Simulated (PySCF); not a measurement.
# CH5B3BrF: core binding energies at several levels of theory

How much do the core binding energies of CH5B3BrF (`BB(F)CBBr`) depend on the level of theory, and what does each level cost?

Computed with PySCF 2.14.0, with density-fitted response routines of our own, on a single molecule in the gas phase. Atoms count from 0, in the outputs and in this text.

### 1 The molecule as given

11 atoms, charge 0, multiplicity 1; geometry from: GFN2-xTB. The atoms were then displaced at random by about 0.01 Å, so the start is not that level's minimum.

Bonds of the start (Å): B0–B1 1.67, B1–F2 1.34, B1–C3 1.58, C3–B4 1.58, B4–Br5 1.87, B0–H6 1.15, B0–H7 1.17, C3–H8 1.08, C3–H9 1.09, B4–H10 1.17.

### 2 Relaxing the molecule at PBE0-D3(BJ)/def2-SVP

Job settings and geometry (Å):

```
{"job": {"xc": "PBE0", "basis": "def2-SVP", "d3": "d3bj", "grid": 1, "shake": 0.01, "kind": "geom"}, "charge": 0, "multiplicity": 1}
B      1.851970     0.346920     0.911710
B      0.630810     0.548310    -0.213460
F      0.445640     1.601340    -1.013490
C     -0.442510    -0.603520    -0.392730
B     -1.743030    -0.152930     0.392850
Br    -1.892380    -0.534720     2.221490
H      2.866810    -0.133030     0.654310
H      1.687920     0.660480     2.027100
H     -0.685000    -0.690250    -1.436880
H     -0.076370    -1.552650    -0.010430
H     -2.605750     0.484230    -0.076290
```

The run is started by

```console
> OMP_NUM_THREADS=1 python probes_run.py task.json out
```

The driver reads the jobs from task.json and runs them one after another.

Output:

```text
step   0  E = -2788.69244030  max force = 0.027369
step   1  E = -2788.69678339  max force = 0.010539
step   2  E = -2788.69770359  max force = 0.001799
step   3  E = -2788.69783408  max force = 0.001913
step   4  E = -2788.69788362  max force = 0.001478
step   5  E = -2788.69791366  max force = 0.000593
step   6  E = -2788.69792512  max force = 0.000214
optimisation converged
```

Wall time 71 s (1 thread of Arm Neoverse N1, shared host); peak memory 0.53 GiB.

Along the way:

```csv
step,energy from step 0 (eV),largest force component (eV/Å)
0,0.0000,1.4074
1,-0.1182,0.5419
2,-0.1432,0.0925
3,-0.1468,0.0984
4,-0.1481,0.0760
5,-0.1489,0.0305
6,-0.1492,0.0110
```

Close pairs (by a distance rule), those that changed most:

```csv
bond,before (Å),after (Å),change (Å)
B0–H6,1.152,1.211,+0.059
B4–Br5,1.874,1.914,+0.040
B0–H7,1.170,1.210,+0.040
C3–B4,1.585,1.549,-0.035
B4–H10,1.171,1.204,+0.034
C3–H8,1.075,1.104,+0.028
B0–B1,1.673,1.690,+0.018
C3–H9,1.087,1.101,+0.014
```

The final coordinates are the input of the step that follows.

```csv
at the end point,value
point group (found at 0.08 Å tolerance),C1
"rotational constants (GHz, main isotopes)","4.583, 0.971, 0.883"
dipole moment (D),1.25
```

### 3 Core-electron binding energies: SCAN, X2C

Job settings and geometry (Å):

```
{"job": {"kind": "xps"}, "charge": 0, "multiplicity": 1}
B      1.955385     0.276989     0.942105
B      0.641440     0.535103    -0.089742
F      0.587191     1.596807    -0.899163
C     -0.584515    -0.467848    -0.132439
B     -1.706477     0.160574     0.731903
Br    -1.797502    -0.192704     2.610689
H      2.920222    -0.365416     0.590811
H      1.960205     0.668880     2.086662
H     -0.909123    -0.533625    -1.185081
H     -0.278703    -1.450129     0.259790
H     -2.527357     0.931690     0.305201
```

Level: delta-SCF UKS SCAN, pcX-2 on the ionised atom, pcseg-1 elsewhere, spin-free X2C.

Output:

```text
ground state, core basis on atom 0 (B), 153 functions
  cycle   1  E = -2814.13321961  |g| = 5.30e-01
  cycle   2  E = -2814.07096053  |g| = 8.01e-01
  cycle   3  E = -2814.19061008  |g| = 1.44e-01
  cycle   4  E = -2814.19457536  |g| = 2.99e-02
  cycle   5  E = -2814.19477748  |g| = 1.14e-02
  cycle   6  E = -2814.19482434  |g| = 2.49e-03
  cycle   7  E = -2814.19482074  |g| = 1.54e-03
  cycle   8  E = -2814.19482266  |g| = 2.77e-04
  E(ground) = -2814.34178380 Eh
hole in B 1s of atom 0
  cycle   1  E = -2806.57070957  |g| = 1.14e+00
  cycle   2  E = -2804.66189399  |g| = 1.87e+00
  cycle   3  E = -2806.79111099  |g| = 4.79e-01
  cycle   4  E = -2806.54803770  |g| = 6.72e-01
  cycle   5  E = -2806.94415794  |g| = 1.80e-01
  cycle   6  E = -2806.82150683  |g| = 4.29e-01
  cycle   7  E = -2806.88405631  |g| = 3.23e-01
  cycle   8  E = -2806.90822591  |g| = 2.82e-01
  cycle   9  E = -2806.92073006  |g| = 2.61e-01
  cycle  10  E = -2806.90880026  |g| = 2.81e-01
  cycle  11  E = -2806.90622777  |g| = 2.86e-01
  cycle  12  E = -2806.90732754  |g| = 2.84e-01
  cycle  13  E = -2806.90915518  |g| = 2.81e-01
  cycle  14  E = -2806.94436938  |g| = 2.20e-01
  cycle  15  E = -2806.95037939  |g| = 2.08e-01
  cycle  16  E = -2806.92845530  |g| = 2.29e-01
  cycle  17  E = -2806.95610292  |g| = 1.94e-01
  cycle  18  E = -2806.98838688  |g| = 8.11e-02
  cycle  19  E = -2806.97975342  |g| = 1.19e-01
  cycle  20  E = -2806.98797030  |g| = 7.93e-02
  cycle  21  E = -2806.99395801  |g| = 2.37e-02
  cycle  22  E = -2806.99450660  |g| = 3.17e-03
  cycle  23  E = -2806.99440823  |g| = 9.98e-03
  cycle  24  E = -2806.99449292  |g| = 4.32e-03
  cycle  25  E = -2806.99450987  |g| = 3.29e-04
  E(ion) = -2807.13921250 Eh   <S^2> = 1.3006   hole on atom = 1.000   binding energy = 195.992 eV
ground state, core basis on atom 1 (B), 153 functions
  cycle   1  E = -2814.20100199  |g| = 5.25e-02
  cycle   2  E = -2814.20088016  |g| = 4.00e-02
  cycle   3  E = -2814.20114801  |g| = 2.24e-02
  cycle   4  E = -2814.20123191  |g| = 7.50e-03
  cycle   5  E = -2814.20124139  |g| = 8.06e-04
  cycle   6  E = -2814.20124165  |g| = 1.78e-04
  E(ground) = -2814.34805592 Eh
hole in B 1s of atom 1
  cycle   1  E = -2806.53618239  |g| = 1.16e+00
  cycle   2  E = -2804.07556342  |g| = 2.16e+00
  cycle   3  E = -2806.77854420  |g| = 4.64e-01
  cycle   4  E = -2806.82771555  |g| = 4.01e-01
  cycle   5  E = -2806.93152545  |g| = 1.48e-01
  cycle   6  E = -2806.94260333  |g| = 7.04e-02
  cycle   7  E = -2806.94448523  |g| = 2.57e-02
  cycle   8  E = -2806.94484314  |g| = 1.35e-02
  cycle   9  E = -2806.94497722  |g| = 2.17e-03
  cycle  10  E = -2806.94498262  |g| = 1.94e-03
  cycle  11  E = -2806.94498423  |g| = 1.12e-03
  cycle  12  E = -2806.94498606  |g| = 5.04e-04
  cycle  13  E = -2806.94498680  |g| = 1.31e-04
  E(ion) = -2807.09215564 Eh   <S^2> = 0.8363   hole on atom = 1.000   binding energy = 197.443 eV
ground state, core basis on atom 2 (F), 153 functions
  cycle   1  E = -2814.24732024  |g| = 1.25e-01
  cycle   2  E = -2814.24623324  |g| = 1.05e-01
  cycle   3  E = -2814.24708537  |g| = 6.88e-02
  cycle   4  E = -2814.24771472  |g| = 3.44e-03
  cycle   5  E = -2814.24771625  |g| = 7.94e-04
  cycle   6  E = -2814.24771735  |g| = 2.11e-04
  E(ground) = -2814.39606031 Eh
hole in F 1s of atom 2
  cycle   1  E = -2787.87864585  |g| = 2.58e+00
  cycle   2  E = -2787.35024856  |g| = 2.25e+00
  cycle   3  E = -2788.57400958  |g| = 5.37e-01
  cycle   4  E = -2788.66342272  |g| = 3.87e-01
  cycle   5  E = -2788.76861369  |g| = 9.32e-02
  cycle   6  E = -2788.77199102  |g| = 6.92e-02
  cycle   7  E = -2788.77515728  |g| = 7.91e-03
  cycle   8  E = -2788.77519583  |g| = 2.31e-03
  cycle   9  E = -2788.77519532  |g| = 5.35e-04
  cycle  10  E = -2788.77519569  |g| = 2.10e-04
  E(ion) = -2788.92920471 Eh   <S^2> = 0.7564   hole on atom = 1.000   binding energy = 692.988 eV
ground state, core basis on atom 3 (C), 153 functions
  cycle   1  E = -2814.20078068  |g| = 1.28e-01
  cycle   2  E = -2814.19593999  |g| = 2.07e-01
  cycle   3  E = -2814.20274286  |g| = 1.63e-02
  cycle   4  E = -2814.20276952  |g| = 9.45e-03
  cycle   5  E = -2814.20279605  |g| = 9.34e-04
  cycle   6  E = -2814.20279581  |g| = 2.90e-04
  E(ground) = -2814.34899870 Eh
hole in C 1s of atom 3
  cycle   1  E = -2802.96555888  |g| = 1.51e+00
  cycle   2  E = -2802.13647498  |g| = 1.88e+00
  cycle   3  E = -2803.43053334  |g| = 4.45e-01
  cycle   4  E = -2803.47333753  |g| = 3.44e-01
  cycle   5  E = -2803.53532237  |g| = 5.46e-02
  cycle   6  E = -2803.53635791  |g| = 1.68e-02
  cycle   7  E = -2803.53640211  |g| = 1.18e-02
  cycle   8  E = -2803.53647693  |g| = 2.14e-03
  cycle   9  E = -2803.53647994  |g| = 6.50e-04
  cycle  10  E = -2803.53648190  |g| = 2.93e-04
  E(ion) = -2803.68004594 Eh   <S^2> = 0.7655   hole on atom = 1.000   binding energy = 290.317 eV
ground state, core basis on atom 4 (B), 153 functions
  cycle   1  E = -2814.19685124  |g| = 5.08e-02
  cycle   2  E = -2814.19645010  |g| = 4.42e-02
  cycle   3  E = -2814.19693080  |g| = 2.21e-02
  cycle   4  E = -2814.19708371  |g| = 3.60e-03
  cycle   5  E = -2814.19708859  |g| = 9.98e-04
  cycle   6  E = -2814.19708759  |g| = 1.90e-04
  E(ground) = -2814.34472393 Eh
hole in B 1s of atom 4
  cycle   1  E = -2806.52929456  |g| = 1.17e+00
  cycle   2  E = -2804.29364839  |g| = 2.14e+00
  cycle   3  E = -2806.81083724  |g| = 4.59e-01
  cycle   4  E = -2806.87757013  |g| = 3.61e-01
  cycle   5  E = -2806.94857965  |g| = 1.41e-01
  cycle   6  E = -2806.95915966  |g| = 6.60e-02
  cycle   7  E = -2806.96236369  |g| = 2.80e-02
  cycle   8  E = -2806.96260041  |g| = 2.43e-02
  cycle   9  E = -2806.96308451  |g| = 1.09e-02
  cycle  10  E = -2806.96325385  |g| = 5.05e-03
  cycle  11  E = -2806.96328330  |g| = 2.25e-03
  cycle  12  E = -2806.96328942  |g| = 1.12e-03
  cycle  13  E = -2806.96328807  |g| = 3.89e-04
  E(ion) = -2807.10812332 Eh   <S^2> = 0.9720   hole on atom = 1.000   binding energy = 196.918 eV
```

Run time: 58 s. Hardware: 1 thread of Arm Neoverse N1, shared host; peak memory 0.59 GiB.

The holes in one table. −ε is the ground-state orbital energy:

```csv
hole,stands for,environment,ΔSCF (eV),−ε (eV),⟨S²⟩
B1s on B0,B0,"boron bonded to B, 2 H",195.99 (doubtful),180.6,1.301
B1s on B1,B1,"boron bonded to C, B, F",197.44,181.7,0.836
F1s on F2,F2,fluorine bonded to B,692.99,667.1,0.756
C1s on C3,C3,sp3 CH2 bonded to 2 B,290.32,273.4,0.766
B1s on B4,B4,"boron bonded to C, Br, H",196.92 (doubtful),181.7,0.972
```

Doubtful: the ion did not converge, its hole moved, or its ⟨S²⟩ is well above 0.75. Rows just under that mark are hardly safer.

### 4 X-ray photoelectron lines: B3LYP, X2C

Settings changed since step 3:

```diff
@@ -1,2 +1,2 @@
-{"job": {"kind": "xps"}, "charge": 0, "multiplicity": 1}
+{"job": {"kind": "xps", "xc": "B3LYP"}, "charge": 0, "multiplicity": 1}
 B      1.955385     0.276989     0.942105
```

Level: delta-SCF UKS B3LYP, pcX-2 on the ionised atom, pcseg-1 elsewhere, spin-free X2C.

Output:

```text
ground state, core basis on atom 0 (B), 153 functions
  cycle   1  E = -2814.30063986  |g| = 4.92e-01
  cycle   2  E = -2814.26465448  |g| = 6.95e-01
  cycle   3  E = -2814.35143408  |g| = 9.41e-02
  cycle   4  E = -2814.35307966  |g| = 2.72e-02
  cycle   5  E = -2814.35323802  |g| = 6.94e-03
  cycle   6  E = -2814.35325545  |g| = 1.07e-03
  cycle   7  E = -2814.35325460  |g| = 4.66e-04
  E(ground) = -2814.35703840 Eh
hole in B 1s of atom 0
  cycle   1  E = -2806.71567045  |g| = 1.14e+00
  cycle   2  E = -2804.92563677  |g| = 1.82e+00
  cycle   3  E = -2806.95329552  |g| = 4.71e-01
  cycle   4  E = -2807.10912449  |g| = 1.78e-01
  cycle   5  E = -2807.12676150  |g| = 7.21e-02
  cycle   6  E = -2807.12918119  |g| = 5.61e-02
  cycle   7  E = -2807.13088951  |g| = 3.09e-02
  cycle   8  E = -2807.13168301  |g| = 6.90e-03
  cycle   9  E = -2807.13175942  |g| = 4.26e-03
  cycle  10  E = -2807.13178311  |g| = 2.02e-03
  cycle  11  E = -2807.13178785  |g| = 1.18e-03
  cycle  12  E = -2807.13178945  |g| = 5.51e-04
  cycle  13  E = -2807.13179066  |g| = 1.38e-04
  E(ion) = -2807.13557193 Eh   <S^2> = 1.1303   hole on atom = 1.000   binding energy = 196.506 eV
ground state, core basis on atom 1 (B), 153 functions
  cycle   1  E = -2814.35941791  |g| = 3.48e-02
  cycle   2  E = -2814.35940742  |g| = 1.95e-02
  cycle   3  E = -2814.35944798  |g| = 1.45e-02
  cycle   4  E = -2814.35948409  |g| = 2.80e-03
  cycle   5  E = -2814.35948667  |g| = 2.10e-04
  E(ground) = -2814.36308356 Eh
hole in B 1s of atom 1
  cycle   1  E = -2806.68060782  |g| = 1.17e+00
  cycle   2  E = -2804.66400358  |g| = 1.96e+00
  cycle   3  E = -2806.92330927  |g| = 4.83e-01
  cycle   4  E = -2807.07831551  |g| = 1.50e-01
  cycle   5  E = -2807.08353604  |g| = 1.11e-01
  cycle   6  E = -2807.09038704  |g| = 2.13e-02
  cycle   7  E = -2807.09065940  |g| = 5.40e-03
  cycle   8  E = -2807.09068346  |g| = 2.40e-03
  cycle   9  E = -2807.09069001  |g| = 1.47e-03
  cycle  10  E = -2807.09069357  |g| = 6.24e-04
  cycle  11  E = -2807.09069374  |g| = 3.22e-04
  E(ion) = -2807.09433230 Eh   <S^2> = 0.7717   hole on atom = 1.000   binding energy = 197.793 eV
ground state, core basis on atom 2 (F), 153 functions
  cycle   1  E = -2814.41033510  |g| = 8.61e-02
  cycle   2  E = -2814.41002341  |g| = 6.18e-02
  cycle   3  E = -2814.41033309  |g| = 3.98e-02
  cycle   4  E = -2814.41054680  |g| = 2.90e-03
  cycle   5  E = -2814.41055054  |g| = 5.01e-04
  cycle   6  E = -2814.41054996  |g| = 1.28e-04
  E(ground) = -2814.41446757 Eh
hole in F 1s of atom 2
  cycle   1  E = -2788.05281465  |g| = 2.60e+00
  cycle   2  E = -2788.06697485  |g| = 2.09e+00
  cycle   3  E = -2788.92746746  |g| = 2.73e-01
  cycle   4  E = -2788.94352801  |g| = 1.34e-01
  cycle   5  E = -2788.95445348  |g| = 1.63e-02
  cycle   6  E = -2788.95459019  |g| = 5.63e-03
  cycle   7  E = -2788.95460738  |g| = 1.70e-03
  cycle   8  E = -2788.95460743  |g| = 6.70e-04
  cycle   9  E = -2788.95460993  |g| = 1.65e-04
  E(ion) = -2788.95843757 Eh   <S^2> = 0.7544   hole on atom = 1.000   binding energy = 692.694 eV
ground state, core basis on atom 3 (C), 153 functions
  cycle   1  E = -2814.35875665  |g| = 8.75e-02
  cycle   2  E = -2814.35713621  |g| = 1.26e-01
  cycle   3  E = -2814.35968397  |g| = 9.33e-03
  cycle   4  E = -2814.35969933  |g| = 1.80e-03
  cycle   5  E = -2814.35970016  |g| = 4.28e-04
  E(ground) = -2814.36368964 Eh
hole in C 1s of atom 3
  cycle   1  E = -2803.12744968  |g| = 1.52e+00
  cycle   2  E = -2802.53423921  |g| = 1.76e+00
  cycle   3  E = -2803.63276172  |g| = 3.40e-01
  cycle   4  E = -2803.66294046  |g| = 2.30e-01
  cycle   5  E = -2803.68955565  |g| = 3.07e-02
  cycle   6  E = -2803.68994686  |g| = 7.73e-03
  cycle   7  E = -2803.68996555  |g| = 3.46e-03
  cycle   8  E = -2803.68997339  |g| = 9.32e-04
  cycle   9  E = -2803.68997339  |g| = 2.68e-04
  E(ion) = -2803.69394792 Eh   <S^2> = 0.7590   hole on atom = 1.000   binding energy = 290.338 eV
ground state, core basis on atom 4 (B), 153 functions
  cycle   1  E = -2814.35585651  |g| = 3.34e-02
  cycle   2  E = -2814.35583164  |g| = 1.56e-02
  cycle   3  E = -2814.35585895  |g| = 1.23e-02
  cycle   4  E = -2814.35590953  |g| = 1.37e-03
  cycle   5  E = -2814.35590695  |g| = 2.44e-04
  E(ground) = -2814.35957897 Eh
hole in B 1s of atom 4
  cycle   1  E = -2806.67356167  |g| = 1.17e+00
  cycle   2  E = -2804.60712026  |g| = 2.08e+00
  cycle   3  E = -2806.97766442  |g| = 4.28e-01
  cycle   4  E = -2807.08983469  |g| = 1.69e-01
  cycle   5  E = -2807.10477443  |g| = 5.69e-02
  cycle   6  E = -2807.10612561  |g| = 2.22e-02
  cycle   7  E = -2807.10637610  |g| = 7.42e-03
  cycle   8  E = -2807.10643777  |g| = 2.81e-03
  cycle   9  E = -2807.10646846  |g| = 2.05e-03
  cycle  10  E = -2807.10648599  |g| = 1.59e-03
  cycle  11  E = -2807.10648856  |g| = 6.63e-04
  cycle  12  E = -2807.10648892  |g| = 3.45e-04
  E(ion) = -2807.11021334 Eh   <S^2> = 0.8055   hole on atom = 1.000   binding energy = 197.265 eV
```

Run time: 76 s. Hardware: 1 thread of Arm Neoverse N1, shared host; peak memory 0.62 GiB.

Binding energies by hole, beside the orbital energy of the ground state; the difference holds orbital relaxation and, for a density functional, its self-interaction error:

```csv
hole,stands for,environment,ΔSCF (eV),−ε (eV),⟨S²⟩
B1s on B0,B0,"boron bonded to B, 2 H",196.51 (doubtful),184.1,1.130
B1s on B1,B1,"boron bonded to C, B, F",197.79,185.2,0.772
F1s on F2,F2,fluorine bonded to B,692.69,672.5,0.754
C1s on C3,C3,sp3 CH2 bonded to 2 B,290.34,276.7,0.759
B1s on B4,B4,"boron bonded to C, Br, H",197.27,185.3,0.805
```

Doubtful: the ion did not converge, its hole moved, or its ⟨S²⟩ is well above 0.75.

### 5 Core holes by ΔSCF: PBE0, X2C

Settings changed since step 4:

```diff
@@ -1,2 +1,2 @@
-{"job": {"kind": "xps", "xc": "B3LYP"}, "charge": 0, "multiplicity": 1}
+{"job": {"kind": "xps", "xc": "PBE0"}, "charge": 0, "multiplicity": 1}
 B      1.955385     0.276989     0.942105
```

With the program's defaults for keys left out, this is: delta-SCF UKS PBE0, pcX-2 on the ionised atom, pcseg-1 elsewhere, spin-free X2C.

Output:

```text
ground state, core basis on atom 0 (B), 153 functions
  cycle   1  E = -2813.70346138  |g| = 4.46e-01
  cycle   2  E = -2813.68379955  |g| = 5.89e-01
  cycle   3  E = -2813.74572474  |g| = 7.62e-02
  cycle   4  E = -2813.74677473  |g| = 2.39e-02
  cycle   5  E = -2813.74690178  |g| = 5.44e-03
  cycle   6  E = -2813.74691107  |g| = 8.05e-04
  cycle   7  E = -2813.74691158  |g| = 2.59e-04
  E(ground) = -2813.74991433 Eh
hole in B 1s of atom 0
  cycle   1  E = -2806.13264099  |g| = 1.14e+00
  cycle   2  E = -2804.47659629  |g| = 1.73e+00
  cycle   3  E = -2806.36847670  |g| = 4.70e-01
  cycle   4  E = -2806.53157144  |g| = 1.16e-01
  cycle   5  E = -2806.52320769  |g| = 1.81e-01
  cycle   6  E = -2806.54337980  |g| = 6.67e-02
  cycle   7  E = -2806.54487574  |g| = 5.43e-02
  cycle   8  E = -2806.54699939  |g| = 1.69e-02
  cycle   9  E = -2806.54725502  |g| = 4.28e-03
  cycle  10  E = -2806.54728402  |g| = 3.70e-03
  cycle  11  E = -2806.54729877  |g| = 1.14e-03
  cycle  12  E = -2806.54730417  |g| = 1.08e-03
  cycle  13  E = -2806.54730577  |g| = 2.41e-04
  E(ion) = -2806.55032482 Eh   <S^2> = 1.1800   hole on atom = 1.000   binding energy = 195.911 eV
ground state, core basis on atom 1 (B), 153 functions
  cycle   1  E = -2813.75346035  |g| = 4.66e-02
  cycle   2  E = -2813.75346575  |g| = 1.65e-02
  cycle   3  E = -2813.75347410  |g| = 1.60e-02
  cycle   4  E = -2813.75352064  |g| = 2.47e-03
  cycle   5  E = -2813.75352310  |g| = 1.49e-04
  E(ground) = -2813.75634423 Eh
hole in B 1s of atom 1
  cycle   1  E = -2806.09836632  |g| = 1.17e+00
  cycle   2  E = -2804.23976197  |g| = 1.86e+00
  cycle   3  E = -2806.33820485  |g| = 4.85e-01
  cycle   4  E = -2806.49724310  |g| = 1.29e-01
  cycle   5  E = -2806.50137545  |g| = 9.61e-02
  cycle   6  E = -2806.50638502  |g| = 2.03e-02
  cycle   7  E = -2806.50663837  |g| = 5.41e-03
  cycle   8  E = -2806.50666896  |g| = 2.18e-03
  cycle   9  E = -2806.50667943  |g| = 1.09e-03
  cycle  10  E = -2806.50668072  |g| = 6.73e-04
  cycle  11  E = -2806.50668240  |g| = 3.34e-04
  E(ion) = -2806.50954883 Eh   <S^2> = 0.7821   hole on atom = 1.000   binding energy = 197.195 eV
ground state, core basis on atom 2 (F), 153 functions
  cycle   1  E = -2813.80495324  |g| = 1.12e-01
  cycle   2  E = -2813.80475425  |g| = 5.19e-02
  cycle   3  E = -2813.80478999  |g| = 4.98e-02
  cycle   4  E = -2813.80513010  |g| = 1.86e-03
  cycle   5  E = -2813.80513264  |g| = 4.33e-04
  E(ground) = -2813.80829210 Eh
hole in F 1s of atom 2
  cycle   1  E = -2787.46613685  |g| = 2.60e+00
  cycle   2  E = -2787.59863694  |g| = 1.97e+00
  cycle   3  E = -2788.35382983  |g| = 2.35e-01
  cycle   4  E = -2788.36610491  |g| = 9.44e-02
  cycle   5  E = -2788.37121542  |g| = 1.31e-02
  cycle   6  E = -2788.37129324  |g| = 4.49e-03
  cycle   7  E = -2788.37130471  |g| = 1.44e-03
  cycle   8  E = -2788.37130826  |g| = 5.31e-04
  cycle   9  E = -2788.37130646  |g| = 1.14e-04
  E(ion) = -2788.37433384 Eh   <S^2> = 0.7550   hole on atom = 1.000   binding energy = 692.093 eV
ground state, core basis on atom 3 (C), 153 functions
  cycle   1  E = -2813.75244434  |g| = 1.06e-01
  cycle   2  E = -2813.75077169  |g| = 1.35e-01
  cycle   3  E = -2813.75366413  |g| = 1.38e-02
  cycle   4  E = -2813.75369582  |g| = 2.07e-03
  cycle   5  E = -2813.75369722  |g| = 3.97e-04
  E(ground) = -2813.75692010 Eh
hole in C 1s of atom 3
  cycle   1  E = -2802.53913570  |g| = 1.52e+00
  cycle   2  E = -2802.10220856  |g| = 1.64e+00
  cycle   3  E = -2803.05295854  |g| = 3.16e-01
  cycle   4  E = -2803.08356409  |g| = 1.90e-01
  cycle   5  E = -2803.10096793  |g| = 2.68e-02
  cycle   6  E = -2803.10124640  |g| = 7.56e-03
  cycle   7  E = -2803.10127002  |g| = 2.91e-03
  cycle   8  E = -2803.10127751  |g| = 9.12e-04
  cycle   9  E = -2803.10127819  |g| = 2.58e-04
  E(ion) = -2803.10448849 Eh   <S^2> = 0.7618   hole on atom = 1.000   binding energy = 289.867 eV
ground state, core basis on atom 4 (B), 153 functions
  cycle   1  E = -2813.74989282  |g| = 4.63e-02
  cycle   2  E = -2813.74988141  |g| = 1.59e-02
  cycle   3  E = -2813.74990042  |g| = 1.37e-02
  cycle   4  E = -2813.74995443  |g| = 1.29e-03
  cycle   5  E = -2813.74995646  |g| = 2.03e-04
  E(ground) = -2813.75286584 Eh
hole in B 1s of atom 4
  cycle   1  E = -2806.09025617  |g| = 1.17e+00
  cycle   2  E = -2804.23152969  |g| = 1.97e+00
  cycle   3  E = -2806.39008602  |g| = 4.32e-01
  cycle   4  E = -2806.51094118  |g| = 1.34e-01
  cycle   5  E = -2806.52016114  |g| = 4.63e-02
  cycle   6  E = -2806.52117914  |g| = 1.93e-02
  cycle   7  E = -2806.52140055  |g| = 8.27e-03
  cycle   8  E = -2806.52151409  |g| = 4.13e-03
  cycle   9  E = -2806.52159886  |g| = 2.71e-03
  cycle  10  E = -2806.52163277  |g| = 1.63e-03
  cycle  11  E = -2806.52163733  |g| = 8.01e-04
  cycle  12  E = -2806.52163742  |g| = 3.56e-04
  E(ion) = -2806.52460315 Eh   <S^2> = 0.8444   hole on atom = 1.000   binding energy = 196.691 eV
```

Wall time 75 s (1 thread of Arm Neoverse N1, shared host); peak memory 0.6 GiB.

Binding energies by hole, beside the orbital energy of the ground state; the difference holds orbital relaxation and, for a density functional, its self-interaction error:

```csv
hole,stands for,environment,ΔSCF (eV),−ε (eV),⟨S²⟩
B1s on B0,B0,"boron bonded to B, 2 H",195.91 (doubtful),185.1,1.180
B1s on B1,B1,"boron bonded to C, B, F",197.20,186.2,0.782
F1s on F2,F2,fluorine bonded to B,692.09,674.9,0.755
C1s on C3,C3,sp3 CH2 bonded to 2 B,289.87,278.2,0.762
B1s on B4,B4,"boron bonded to C, Br, H",196.69,186.3,0.844
```

Doubtful: the ion did not converge, its hole moved, or its ⟨S²⟩ is well above 0.75. Rows just under that mark are hardly safer.

(Part 1 of 3 ends here.)
